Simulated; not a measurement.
# TiMoC2: the cost of one run

Computed with an electronic-structure code (DFT PBE, scalar-relativistic, plane waves, PAW, unless a step's input says otherwise).

### Step 1. The structure to begin with

Symmetry: R-3m, No. 166, trigonal system. Conventional cell: a = 3.064 Å, b = 3.064 Å, c = 15.170 Å, α = 90.00°, β = 90.00°, γ = 120.00°. Ti (site symmetry -3m) has 6 C at 2.16 Å as nearest neighbours. Mo (site symmetry -3m) is surrounded by 6 C at 2.19 Å. Around C (site symmetry 3m) lie 3 Ti at 2.16 Å and 3 Mo at 2.19 Å.

Structure file:

```xyz
4
Lattice="1.5321 0.8846 5.0567 -1.5321 0.8846 5.0567 0.0000 -1.7691 5.0567" Properties=species:S:1:pos:R:3 pbc="T T T"
Ti    0.0000    0.0000    0.0000
Mo    0.0000    0.0000    7.5851
C     0.0000    0.0000   11.3553
C     0.0000    0.0000    3.8148
```

The structure comes from the Materials Project (structure only).

### Step 2. A change within the space group

The change: strain xx, yy, zz, yz, xz, xy = -0.6, -0.6, -9.6, +0.0, +0.0, +0.0 %; atoms moved by 0.10 Å root mean square, at most 0.14 Å.

Input file input.yaml:

```yaml
crystal:
  lattice:
    - [1.5227963906, 0.879186906, 4.5709030153]
    - [-1.5227963906, 0.879186906, 4.5709030153]
    - [0.0, -1.7583738121, 4.5709030153]
  atoms:
    - { symbol: Ti, position: [0.0, 0.0, 0.0] }
    - { symbol: Mo, position: [0.5, 0.5, 0.5] }
    - { symbol: C, position: [0.7578523743, 0.7578523743, 0.7578523743] }
    - { symbol: C, position: [0.2421476257, 0.2421476257, 0.2421476257] }
basis:
  ecutwfc: 420
kpoints:
  mp_grid: { grid: [18, 18, 18] }
hamiltonian:
  xc: pbe
scf:
  occupations: { method: gaussian, width: 0.1 }
output:
  forces: true
  stress: true
  eigenvalues: true
  populations: true
```

On the command line:

```sh
$ dft run input.yaml --threads 1 --pin off --max-ram 1331MiB --backend cpu --events-out ev --progress --plain --runs-dir out
```

Q: Estimate wall time and peak memory on 1 thread of an x86-64 CPU, shared host.

About 55 s, with a peak of 0.63 GiB.
